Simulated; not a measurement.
# Y2CN: one candidate of a structure search, part 2 of 3

Where does this trial cell of Y2CN go when cell and atoms are let free?

DFT PBE, scalar-relativistic, plane waves, PAW. Earlier steps stand in the parts before.

## (3) Rough relaxation on the coarse mesh

The input, input.yaml:

```yaml
crystal:
  lattice:
    - [3.56007549, 0.0, 0.0]
    - [-1.78003775, 3.08311581, 0.0]
    - [0.0, 0.0, 5.86472008]
  atoms:
    - { symbol: "Y", position: [0.33333333, 0.66666667, 0.7573412] }
    - { symbol: "Y", position: [0.66666667, 0.33333333, 0.2426588] }
    - { symbol: C, position: [0.0, 0.0, 0.5] }
    - { symbol: "N", position: [0.0, 0.0, 0.0] }
basis:
  ecutwfc: 420
kpoints:
  mp_grid: { grid: [6, 6, 4] }
hamiltonian:
  xc: pbe
scf:
  occupations: { method: gaussian, width: 0.1 }
  lower_state_search: "off"
output:
  forces: true
  stress: true
  eigenvalues: true
relax:
  adjacent_minimum: "off"
  f_tol: 0.04
  max_steps: 70
  cell: { stress_tol: 0.4 }
```

Command:

```console
> dft run input.yaml --threads 1 --pin off --max-ram 2048MiB --backend cpu --events-out ev --progress --plain --runs-dir out
```

What it wrote:

```text
Warning: RAYON_NUM_THREADS=1 ignored (pool sized by the plan → 1); use --threads N
Engine: dft, aarch64-unknown-linux-gnu
Pseudopotentials: kind: paw
Pseudopotential: Y, paw, valence charge 11, recommended cutoff 420 eV (normal), Y.paw
Pseudopotential: C, paw, valence charge 4, recommended cutoff 420 eV (normal), C.paw
Pseudopotential: N, paw, valence charge 5, recommended cutoff 420 eV (normal), N.paw
Functional definition: PBE
  parameter kappa = 0.804
  parameter beta = 0.06672455060314922
  exchange = pbe_x(kappa = kappa, mu = beta*pi^2/3)
  correlation = pbe_c(beta = beta)
Crystal: 4 atoms, lattice volume = 64.372 Å³
Basis set: ecut = 420 eV, 1273 PW (Γ), exchange–correlation on 48×48×80 points (8 copies of the dense FFT grid, shifted against one another)
Bands: 20, of which v1, the nominal top of the filled ones, is band 16 counted from 1 (15 counted from 0)
Symmetry: 12 space group operations
Space group: P-3m1 (ITA 164), of the structure as read, at distance tolerance 4.0e-5 Å
k-points: 24 of 144
Non-local potential: Y, projectors of the file, l = 0: 3, l = 1: 2, l = 2: 2, l = 3: 1
Non-local potential: C, projectors of the file, l = 0: 2, l = 1: 2, l = 2: 1
Non-local potential: N, projectors of the file, l = 0: 2, l = 1: 2, l = 2: 1
PAW form: soft (Blöchl's): semilocal exchange-correlation on the pseudo side does not see the compensation charge
PAW one-centre angular grid: Y, 590 points (default); XC on 64 Gauss nodes
PAW one-centre angular grid: C, 110 points (default); XC on 64 Gauss nodes
PAW one-centre angular grid: N, 110 points (default); XC on 64 Gauss nodes
Initial density: superposition of atomic densities (neutral atoms: chi_scale 0, normalization atom), corrected by the library's trained network
Initial wavefunctions: pseudopotential atomic-orbital guess
Functional: x = pbe(κ = 0.804, μ = 0.2195149727645171), c = pbe(β = 0.06672455060314922)
SCF iter   1: F=—  HF=-8334.949748 eV  |F-HF|=—  |Δ(HF+E_count)|=         —  Δρ=8.67e-3  dr2=5.63e-2  ethr=1.77e-3  ⟨swp⟩=4.4  Hψ=2053  notcnv=0
preconditioner: auto → Kerker (q_TF=auto, 2.415 Å⁻¹)  [metal: Δε(μ)=0.057 eV  Ē_g=15.040 eV  σ=0.100 eV  W_gap=0.31  n_scr=22 (ndim 8)  ℏωp=24.0 eV  f_vac=0.000  D(μ)=4.40/eV (n_scr^D=36)]
SCF iter   2: F=—  HF=-8334.942116 eV  |F-HF|=—  |Δ(HF+E_count)|=   7.63e-3  Δρ=3.11e-3  dr2=9.35e-3  ethr=1.81e-4  ⟨swp⟩=1.0  Hψ=672  notcnv=0
SCF iter   3: F=—  HF=-8334.941062 eV  |F-HF|=—  |Δ(HF+E_count)|=   1.05e-3  Δρ=6.58e-4  dr2=6.30e-4  ethr=3.02e-5  ⟨swp⟩=1.0  Hψ=474  notcnv=0
SCF iter   4: F=—  HF=-8334.940985 eV  |F-HF|=—  |Δ(HF+E_count)|=   7.64e-5  Δρ=2.68e-4  dr2=1.11e-4  ethr=2.03e-6  ⟨swp⟩=1.9  Hψ=610  notcnv=0
SCF iter   5: F=—  HF=-8334.940968 eV  |F-HF|=—  |Δ(HF+E_count)|=   1.78e-5  Δρ=7.10e-5  dr2=6.43e-6  ethr=3.57e-7  ⟨swp⟩=2.4  Hψ=745  notcnv=0
SCF iter   6: F=—  HF=-8334.940960 eV  |F-HF|=—  |Δ(HF+E_count)|=   7.20e-6  Δρ=1.69e-5  dr2=3.10e-7  ethr=2.08e-8  ⟨swp⟩=2.5  Hψ=734  notcnv=0
SCF iter   7: F=-8334.940960 eV  HF=-8334.940960 eV  |F-HF|=1.54e-9  |Δ(HF+E_count)|=   1.44e-8  Δρ=3.83e-6  dr2=1.21e-8  ethr=3.23e-10  ⟨swp⟩=5.8  Hψ=1961  notcnv=0
SCF 1 converged in 7 iterations: F = -8334.940960 eV  dr2 = 1.21e-8
relax step   1: F+E_penalty+E_count = -8334.94096042 eV  Δ(F+E_penalty+E_count) = +0.000e0 eV  max|allowed force component| = 6.222e-1 eV/Å  Δτ_max = 0.0000 Å  P = -4.506 GPa  Ω = 64.372 Å³  (7 SCF iters, dr2 threshold 1.00e-7 eV, accepted)
Crystal: 4 atoms, lattice volume = 58.707 Å³
Basis set: ecut = 420 eV, 1129 PW (Γ), exchange–correlation on 48×48×80 points (8 copies of the dense FFT grid, shifted against one another)
Initial density: handed on by an earlier stage of this run
Initial wavefunctions: those handed on with the density
SCF iter   1: F=—  HF=-8335.016550 eV  |F-HF|=—  |Δ(HF+E_count)|=         —  Δρ=4.39e-2  dr2=2.51e0  ethr=3.10e-3  ⟨swp⟩=6.8  Hψ=2375  notcnv=0
preconditioner: auto → Kerker (q_TF=auto, 2.453 Å⁻¹)  [metal: Δε(μ)=0.028 eV  Ē_g=15.166 eV  σ=0.100 eV  W_gap=0.16  n_scr=22 (ndim 8)  ℏωp=25.2 eV  f_vac=0.000  D(μ)=3.09/eV (n_scr^D=34)]
SCF iter   2: F=—  HF=-8334.737210 eV  |F-HF|=—  |Δ(HF+E_count)|=   2.79e-1  Δρ=2.00e-2  dr2=6.99e-1  ethr=3.10e-3  ⟨swp⟩=1.8  Hψ=721  notcnv=0  defer=2
SCF iter   3: F=—  HF=-8334.626903 eV  |F-HF|=—  |Δ(HF+E_count)|=   1.10e-1  Δρ=4.54e-3  dr2=4.00e-2  ethr=2.26e-3  ⟨swp⟩=2.0  Hψ=638  notcnv=0  defer=2
SCF iter   4: F=—  HF=-8334.614705 eV  |F-HF|=—  |Δ(HF+E_count)|=   1.22e-2  Δρ=1.42e-3  dr2=2.95e-3  ethr=1.29e-4  ⟨swp⟩=2.5  Hψ=822  notcnv=0  defer=6
SCF iter   5: F=—  HF=-8334.614333 eV  |F-HF|=—  |Δ(HF+E_count)|=   3.72e-4  Δρ=5.39e-4  dr2=2.12e-4  ethr=9.50e-6  ⟨swp⟩=2.2  Hψ=654  notcnv=0  defer=6
SCF iter   6: F=—  HF=-8334.614334 eV  |F-HF|=—  |Δ(HF+E_count)|=   1.09e-6  Δρ=1.04e-4  dr2=6.12e-6  ethr=6.82e-7  ⟨swp⟩=2.0  Hψ=654  notcnv=0  defer=6
SCF iter   7: F=—  HF=-8334.614336 eV  |F-HF|=—  |Δ(HF+E_count)|=   2.09e-6  Δρ=3.04e-5  dr2=5.01e-7  ethr=1.97e-8  ⟨swp⟩=2.0  Hψ=633  notcnv=0  defer=6
SCF iter   8: F=-8334.614336 eV  HF=-8334.614336 eV  |F-HF|=2.15e-10  |Δ(HF+E_count)|=   1.79e-7  Δρ=6.67e-6  dr2=2.72e-8  ethr=1.29e-9  ⟨swp⟩=6.3  Hψ=2006  notcnv=0
SCF 2 converged in 8 iterations: F = -8334.614336 eV  dr2 = 2.72e-8
relax step   2: F+E_penalty+E_count = -8334.61433642 eV  Δ(F+E_penalty+E_count) = +3.266e-1 eV  max|allowed force component| = 2.889e0 eV/Å  Δτ_max = 0.1434 Å  P = +11.627 GPa  Ω = 58.707 Å³  energy of the carried Pulay correction = +7.752e-3 eV  (8 SCF iters, dr2 threshold 4.00e-7 eV, rejected (line search))
Crystal: 4 atoms, lattice volume = 62.533 Å³
Basis set: ecut = 420 eV, 1237 PW (Γ), exchange–correlation on 48×48×80 points (8 copies of the dense FFT grid, shifted against one another)
SCF iter   1: F=—  HF=-8335.307613 eV  |F-HF|=—  |Δ(HF+E_count)|=         —  Δρ=3.82e-2  dr2=2.09e0  ethr=3.10e-3  ⟨swp⟩=7.2  Hψ=2454  notcnv=0
preconditioner: auto → Kerker (q_TF=auto, 2.427 Å⁻¹)  [metal: Δε(μ)=0.007 eV  Ē_g=15.105 eV  σ=0.100 eV  W_gap=0.04  n_scr=22 (ndim 8)  ℏωp=24.4 eV  f_vac=0.000  D(μ)=4.10/eV (n_scr^D=36)]
SCF iter   2: F=—  HF=-8335.027006 eV  |F-HF|=—  |Δ(HF+E_count)|=   2.81e-1  Δρ=1.01e-2  dr2=8.75e-2  ethr=3.10e-3  ⟨swp⟩=2.0  Hψ=821  notcnv=0  defer=2
SCF iter   3: F=—  HF=-8335.012145 eV  |F-HF|=—  |Δ(HF+E_count)|=   1.49e-2  Δρ=4.99e-3  dr2=3.26e-2  ethr=2.82e-4  ⟨swp⟩=1.2  Hψ=571  notcnv=0  defer=3
SCF iter   4: F=—  HF=-8335.003572 eV  |F-HF|=—  |Δ(HF+E_count)|=   8.57e-3  Δρ=1.28e-3  dr2=3.21e-3  ethr=1.05e-4  ⟨swp⟩=2.7  Hψ=773  notcnv=0  defer=3
SCF iter   5: F=—  HF=-8335.002690 eV  |F-HF|=—  |Δ(HF+E_count)|=   8.82e-4  Δρ=4.25e-4  dr2=2.12e-4  ethr=1.03e-5  ⟨swp⟩=2.3  Hψ=678  notcnv=0  defer=3
SCF iter   6: F=—  HF=-8335.002681 eV  |F-HF|=—  |Δ(HF+E_count)|=   9.24e-6  Δρ=1.13e-4  dr2=9.73e-6  ethr=6.84e-7  ⟨swp⟩=2.8  Hψ=766  notcnv=0  defer=3
SCF iter   7: F=—  HF=-8335.002684 eV  |F-HF|=—  |Δ(HF+E_count)|=   3.22e-6  Δρ=2.39e-5  dr2=3.24e-7  ethr=3.14e-8  ⟨swp⟩=2.0  Hψ=633  notcnv=0  defer=3
SCF iter   8: F=—  HF=-8335.002682 eV  |F-HF|=—  |Δ(HF+E_count)|=   1.63e-6  Δρ=4.60e-6  dr2=1.21e-8  ethr=1.05e-9  ⟨swp⟩=2.0  Hψ=627  notcnv=0  defer=5
SCF iter   9: F=-8335.002682 eV  HF=-8335.002682 eV  |F-HF|=2.86e-10  |Δ(HF+E_count)|=   5.39e-9  Δρ=1.07e-6  dr2=8.33e-10  ethr=8.26e-12  ⟨swp⟩=6.0  Hψ=2037  notcnv=0
SCF 3 converged in 9 iterations: F = -8335.002682 eV  dr2 = 8.33e-10
relax step   3: F+E_penalty+E_count = -8335.00268235 eV  Δ(F+E_penalty+E_count) = -6.172e-2 eV  max|allowed force component| = 3.283e-1 eV/Å  Δτ_max = 0.0225 Å  P = -0.747 GPa  Ω = 62.533 Å³  energy of the carried Pulay correction = +2.441e-3 eV  (9 SCF iters, accepted)
Crystal: 4 atoms, lattice volume = 61.964 Å³
Basis set: ecut = 420 eV, 1201 PW (Γ), exchange–correlation on 48×48×80 points (8 copies of the dense FFT grid, shifted against one another)
iter 1 solved again at ethr=4.23e-4 eV; its pass at ethr=3.10e-3 eV (dr2=1.31e-1 eV) is discarded
SCF iter   1: F=—  HF=-8335.032383 eV  |F-HF|=—  |Δ(HF+E_count)|=         —  Δρ=1.03e-2  dr2=1.32e-1  ethr=4.23e-4  ⟨swp⟩=1.0  Hψ=2941  notcnv=0
preconditioner: auto → Kerker (q_TF=auto, 2.431 Å⁻¹)  [metal: Δε(μ)=0.060 eV  Ē_g=15.098 eV  σ=0.100 eV  W_gap=0.31  n_scr=22 (ndim 8)  ℏωp=24.5 eV  f_vac=0.000  D(μ)=3.30/eV (n_scr^D=34)]
SCF iter   2: F=—  HF=-8335.017527 eV  |F-HF|=—  |Δ(HF+E_count)|=   1.49e-2  Δρ=4.58e-3  dr2=3.46e-2  ethr=4.23e-4  ⟨swp⟩=1.0  Hψ=482  notcnv=0
SCF iter   3: F=—  HF=-8335.010994 eV  |F-HF|=—  |Δ(HF+E_count)|=   6.53e-3  Δρ=1.03e-3  dr2=3.18e-3  ethr=1.12e-4  ⟨swp⟩=1.7  Hψ=505  notcnv=0
SCF iter   4: F=—  HF=-8335.010060 eV  |F-HF|=—  |Δ(HF+E_count)|=   9.34e-4  Δρ=4.18e-4  dr2=1.76e-4  ethr=1.03e-5  ⟨swp⟩=2.1  Hψ=606  notcnv=0
SCF iter   5: F=—  HF=-8335.010022 eV  |F-HF|=—  |Δ(HF+E_count)|=   3.85e-5  Δρ=9.00e-5  dr2=7.53e-6  ethr=5.66e-7  ⟨swp⟩=2.2  Hψ=746  notcnv=0
SCF iter   6: F=-8335.010022 eV  HF=-8335.010022 eV  |F-HF|=7.26e-8  |Δ(HF+E_count)|=   1.16e-7  Δρ=1.86e-5  dr2=2.15e-7  ethr=1.29e-9  ⟨swp⟩=4.7  Hψ=2424  notcnv=0
SCF 4 converged in 6 iterations: F = -8335.010022 eV  dr2 = 2.15e-7
relax step   4: F+E_penalty+E_count = -8335.01002169 eV  Δ(F+E_penalty+E_count) = -7.339e-3 eV  max|allowed force component| = 3.161e-1 eV/Å  Δτ_max = 0.0315 Å  P = +0.932 GPa  Ω = 61.964 Å³  energy of the carried Pulay correction = +3.210e-3 eV  (6 SCF iters, dr2 threshold 4.00e-7 eV, accepted)
Crystal: 4 atoms, lattice volume = 62.299 Å³
Basis set: ecut = 420 eV, 1213 PW (Γ), exchange–correlation on 48×48×80 points (8 copies of the dense FFT grid, shifted against one another)
iter 1 solved again at ethr=9.62e-5 eV; its pass at ethr=3.10e-3 eV (dr2=2.98e-2 eV) is discarded
SCF iter   1: F=—  HF=-8335.021116 eV  |F-HF|=—  |Δ(HF+E_count)|=         —  Δρ=4.82e-3  dr2=3.04e-2  ethr=9.62e-5  ⟨swp⟩=1.0  Hψ=2907  notcnv=0
preconditioner: auto → Kerker (q_TF=auto, 2.429 Å⁻¹)  [metal: Δε(μ)=0.027 eV  Ē_g=15.097 eV  σ=0.100 eV  W_gap=0.15  n_scr=22 (ndim 8)  ℏωp=24.4 eV  f_vac=0.000  D(μ)=3.54/eV (n_scr^D=34)]
SCF iter   2: F=—  HF=-8335.017835 eV  |F-HF|=—  |Δ(HF+E_count)|=   3.28e-3  Δρ=1.98e-3  dr2=7.17e-3  ethr=9.62e-5  ⟨swp⟩=1.0  Hψ=482  notcnv=0
SCF iter   3: F=—  HF=-8335.016622 eV  |F-HF|=—  |Δ(HF+E_count)|=   1.21e-3  Δρ=4.29e-4  dr2=5.84e-4  ethr=2.31e-5  ⟨swp⟩=1.6  Hψ=504  notcnv=0
SCF iter   4: F=—  HF=-8335.016467 eV  |F-HF|=—  |Δ(HF+E_count)|=   1.55e-4  Δρ=1.95e-4  dr2=3.24e-5  ethr=1.88e-6  ⟨swp⟩=2.2  Hψ=579  notcnv=0
SCF iter   5: F=—  HF=-8335.016466 eV  |F-HF|=—  |Δ(HF+E_count)|=   8.41e-7  Δρ=4.20e-5  dr2=1.86e-6  ethr=1.05e-7  ⟨swp⟩=2.0  Hψ=636  notcnv=0
SCF iter   6: F=-8335.016466 eV  HF=-8335.016466 eV  |F-HF|=1.17e-8  |Δ(HF+E_count)|=   6.40e-8  Δρ=8.64e-6  dr2=3.42e-8  ethr=1.29e-9  ⟨swp⟩=5.5  Hψ=2057  notcnv=0
SCF 5 converged in 6 iterations: F = -8335.016466 eV  dr2 = 3.42e-8
relax step   5: F+E_penalty+E_count = -8335.01646597 eV  Δ(F+E_penalty+E_count) = -6.444e-3 eV  max|allowed force component| = 4.204e-2 eV/Å  Δτ_max = 0.0151 Å  P = -0.026 GPa  Ω = 62.299 Å³  energy of the carried Pulay correction = +2.756e-3 eV  (6 SCF iters, dr2 threshold 4.00e-7 eV, accepted)
Crystal: 4 atoms, lattice volume = 62.291 Å³
iter 1 solved again at ethr=4.52e-6 eV; its pass at ethr=3.10e-3 eV (dr2=1.40e-3 eV) is discarded
SCF iter   1: F=—  HF=-8335.017532 eV  |F-HF|=—  |Δ(HF+E_count)|=         —  Δρ=1.09e-3  dr2=1.33e-3  ethr=4.52e-6  ⟨swp⟩=2.0  Hψ=2832  notcnv=0
preconditioner: auto → Kerker (q_TF=auto, 2.429 Å⁻¹)  [metal: Δε(μ)=0.029 eV  Ē_g=15.099 eV  σ=0.100 eV  W_gap=0.16  n_scr=22 (ndim 8)  ℏωp=24.4 eV  f_vac=0.000  D(μ)=3.33/eV (n_scr^D=34)]
SCF iter   2: F=—  HF=-8335.017353 eV  |F-HF|=—  |Δ(HF+E_count)|=   1.79e-4  Δρ=4.60e-4  dr2=1.30e-4  ethr=4.29e-6  ⟨swp⟩=2.0  Hψ=594  notcnv=0
SCF iter   3: F=—  HF=-8335.017333 eV  |F-HF|=—  |Δ(HF+E_count)|=   1.98e-5  Δρ=2.19e-4  dr2=6.86e-5  ethr=4.18e-7  ⟨swp⟩=2.0  Hψ=606  notcnv=0
SCF iter   4: F=—  HF=-8335.017318 eV  |F-HF|=—  |Δ(HF+E_count)|=   1.52e-5  Δρ=7.41e-5  dr2=6.73e-6  ethr=2.21e-7  ⟨swp⟩=2.3  Hψ=626  notcnv=0
SCF iter   5: F=—  HF=-8335.017316 eV  |F-HF|=—  |Δ(HF+E_count)|=   1.94e-6  Δρ=3.80e-5  dr2=1.86e-6  ethr=2.17e-8  ⟨swp⟩=2.1  Hψ=647  notcnv=0
SCF iter   6: F=-8335.017315 eV  HF=-8335.017315 eV  |F-HF|=2.24e-8  |Δ(HF+E_count)|=   4.16e-7  Δρ=1.09e-5  dr2=6.83e-8  ethr=1.29e-9  ⟨swp⟩=2.5  Hψ=1694  notcnv=0
SCF 6 converged in 6 iterations: F = -8335.017315 eV  dr2 = 6.83e-8
relax step   6: F+E_penalty+E_count = -8335.01731528 eV  Δ(F+E_penalty+E_count) = -8.493e-4 eV  max|allowed force component| = 7.485e-3 eV/Å  Δτ_max = 0.0026 Å  P = +0.036 GPa  Ω = 62.291 Å³  energy of the carried Pulay correction = +2.767e-3 eV  (6 SCF iters, dr2 threshold 4.00e-7 eV, accepted)
Initial wavefunctions: pseudopotential atomic-orbital guess (no wavefunctions were taken with the density)
iter 1 solved again at ethr=7.08e-7 eV; its pass at ethr=3.10e-3 eV (dr2=2.19e-4 eV) is discarded
SCF iter   1: F=—  HF=-8335.015399 eV  |F-HF|=—  |Δ(HF+E_count)|=         —  Δρ=1.18e-4  dr2=1.28e-6  ethr=7.08e-7  ⟨swp⟩=3.0  Hψ=3173  notcnv=0
preconditioner: auto → Kerker (q_TF=auto, 2.429 Å⁻¹)  [metal: Δε(μ)=0.030 eV  Ē_g=15.099 eV  σ=0.100 eV  W_gap=0.17  n_scr=22 (ndim 8)  ℏωp=24.4 eV  f_vac=0.000  D(μ)=3.34/eV (n_scr^D=34)]
SCF iter   2: F=—  HF=-8335.015410 eV  |F-HF|=—  |Δ(HF+E_count)|=   1.06e-5  Δρ=6.14e-5  dr2=3.70e-7  ethr=4.13e-9  ⟨swp⟩=2.0  Hψ=654  notcnv=0
SCF iter   3: F=—  HF=-8335.015411 eV  |F-HF|=—  |Δ(HF+E_count)|=   1.31e-6  Δρ=2.55e-5  dr2=5.84e-8  ethr=1.19e-9  ⟨swp⟩=2.0  Hψ=636  notcnv=0
SCF iter   4: F=—  HF=-8335.015411 eV  |F-HF|=—  |Δ(HF+E_count)|=   2.78e-7  Δρ=2.34e-6  dr2=3.87e-9  ethr=1.88e-10  ⟨swp⟩=2.0  Hψ=664  notcnv=0
SCF iter   5: F=-8335.015411 eV  HF=-8335.015411 eV  |F-HF|=6.17e-10  |Δ(HF+E_count)|=  6.37e-11  Δρ=9.63e-7  dr2=1.34e-9  ethr=8.26e-12  ⟨swp⟩=4.0  Hψ=1483  notcnv=0
SCF 7 converged in 5 iterations: F = -8335.015411 eV  dr2 = 1.34e-9
relax step   7: F+E_penalty+E_count = -8335.01541132 eV  Δ(F+E_penalty+E_count) = +1.904e-3 eV  max|allowed force component| = 7.615e-3 eV/Å  Δτ_max = 0.0000 Å  P = -0.019 GPa  Ω = 62.291 Å³  stress off target by 9.75e-2 GPa  SCF on the basis re-selected at this cell (its energy is not comparable with the rows above)  (5 SCF iters)
basis re-selected at this cell: Δ(F+E_penalty+E_count) = +1.904e-3 eV, ΔP = -0.055 GPa vs the last step (what re-selecting the basis moved, of the pressure what is left beyond the Pulay correction that the steps carried, after the strain that the cell walked since its last selection, with what the two solves' SCF thresholds leave and, on support functions, any second-order correction that the steps lacked; it is no measure of the basis error at this ecutwfc). This SCF's stress stands 9.75e-2 GPa from its target on what of the cell is left free (relax.cell.stress_tol is 4.00e-1 GPa) and its largest allowed force component is 7.61e-3 eV/Å (relax.f_tol is 4.00e-2 eV/Å): within both
SCF converged after 5 iterations
Free energy (F): -8335.015411 eV
Harris-Foulkes:  -8335.015411 eV  (|F-HF|=6.17e-10)
Internal energy: -8334.998704 eV  (E = F + TS)
E sigma→0 (E₀):  -8335.007058 eV
Entropy (-TS):   -0.016707 eV (-4.177 meV/atom)
Fermi energy:    11.431988 eV
--- Per-component energies (eV) ---
  E_band       = -125.232707
  E_kinetic    = 828.063280
  E_local      = -1194.220826  (includes V_loc(G=0)·N_el)
  E_nonlocal   = 171.684070
  E_hartree    = 368.447768
  E_xc         = -457.234013
  E_vxc        = -537.304378  (∫ρ·V_xc dr)
  E_paw        = -5875.680971  (= ΣΔE_a)
  E_vpaw       = -130.350463  (= ΣTr[D̂ρ^β])
  E_aug_tail   = 0.000101  (compensation charges beyond the density's cutoff)
  E_ewald      = -2176.058112
  E_smearing   = -0.016707  (= −TS)
  E_closure    = -0.000000  (closes the sum)
  Σ components = -8335.015411   (vs F -8335.015411, Δ=0.00e0)
--- Forces (eV/Å), atoms counted from 1 ---
  atom   1  Y     -0.00000000    -0.00000000     0.00761477
  atom   2  Y      0.00000000     0.00000000    -0.00761477
  atom   3  C      0.00000000     0.00000000     0.00000000
  atom   4  N      0.00000000     0.00000000     0.00000000
  max |Σ_I F_I| component: 1.85e-17 eV/Å
--- Stress (GPa, compression-positive) ---
        0.020469       0.000000      -0.000000
       -0.000000       0.020469      -0.000000
       -0.000000      -0.000000      -0.097547
  P = ⅓ Tr σ = -0.0189 GPa (-0.189 kbar)
--- Band table (eV; the first three rows and the last of 24) ---
  k-point 0: bands = ["-29.6454", "-29.5444", "-10.2400", "-9.4910", "-9.4910", "-9.4066", "-9.4066", "-9.3131", "-1.4553", "3.1975", "7.0660", "9.4037", "9.4037", "11.2674", "11.2674", "12.8252", "14.0277", "14.6365", "14.6365", "14.9840"]
  k-point 1: bands = ["-29.6308", "-29.5593", "-10.1177", "-9.4787", "-9.4787", "-9.4625", "-9.4189", "-9.4189", "-1.3479", "2.9126", "7.7699", "9.4054", "9.4054", "11.0213", "11.0213", "11.4504", "14.5120", "15.2522", "15.3089", "15.3089"]
  k-point 2: bands = ["-29.5971", "-29.5933", "-9.8400", "-9.7668", "-9.4495", "-9.4495", "-9.4481", "-9.4481", "-1.2343", "2.6551", "9.1644", "9.4123", "9.4123", "9.6917", "10.8089", "10.8089", "15.2951", "15.4395", "16.4505", "16.4505"]
  k-point 23: bands = ["-29.5330", "-29.5330", "-9.9772", "-9.9772", "-9.9669", "-9.9029", "-9.4454", "-9.4454", "-0.9793", "3.3736", "8.2195", "8.2195", "9.4466", "10.5902", "10.5902", "10.6823", "14.2699", "14.2699", "16.0784", "16.0784"]
--- Relaxed structure (6 steps of the walk, 5 accepted, 1 SCFs on fresh bases) ---
  F+E_penalty+E_count = -8335.01541132 eV   max|allowed force component| = 7.615e-3 eV/Å   (the final SCF, on the basis selected at the relaxed cell)
  cell:  # Å, volume = 62.2905 Å³
    - [3.564235228278179, 2.8901243016419387e-9, 3.570535349401963e-27]
    - [-1.7821176166420107, 3.086718251307269, 3.81341961377086e-18]
    - [-1.350440937241995e-32, 7.253908045474346e-18, 5.661855311444019]
  atoms:
    - { symbol: Y, position: [0.3333333333333333, 0.6666666666666666, 0.7502785368806296] }
    - { symbol: Y, position: [0.6666666666666666, 0.33333333333333326, 0.24972146311937035] }
    - { symbol: C, position: [9.62964972193618e-35, 1.925929944387236e-34, 0.5] }
    - { symbol: N, position: [1.0230444676302326e-34, 5.400792673771544e-35, 5.176318803879574e-19] }
```

It took 12 s on 1 thread of Arm Neoverse V2, shared host; peak memory 0.34 GiB.

Relaxation path:

| step | energy from step 1 (eV/cell) | largest force component (eV/Å) | pressure (GPa) | volume (Å³) |
| --- | --- | --- | --- | --- |
| 1 | 0.0000 | 0.6222 | -4.51 | 64.37 |
| 2 | 0.3266 | 2.8890 | 11.63 | 58.71 |
| 3 | -0.0617 | 0.3283 | -0.75 | 62.53 |
| 4 | -0.0691 | 0.3161 | 0.93 | 61.96 |
| 5 | -0.0755 | 0.0420 | -0.03 | 62.30 |
| 6 | -0.0764 | 0.0075 | 0.04 | 62.29 |
| 7 | -0.0745 | 0.0076 | -0.02 | 62.29 |

Step 1 is the start. Step 7 repeats the geometry before it on a plane-wave basis chosen anew for that cell, so its energy need not be comparable with the rows above. Step 2 was tried and not accepted.

|  | before | after | change |
| --- | --- | --- | --- |
| a (Å) | 3.560 | 3.564 | +0.1 % |
| b (Å) | 3.560 | 3.564 | +0.1 % |
| c (Å) | 5.865 | 5.662 | -3.5 % |
| volume (Å³/atom) | 16.09 | 15.57 | -3.2 % |
| shortest distance (Å) | 2.500 | 2.497 | -0.1 % |
| space group (0.01 Å) | P-3m1 | P-3m1 | same |

The run keeps the 12 symmetry operations of the start, so it could not have lowered the symmetry.

(Part 2 of 3 ends here.)
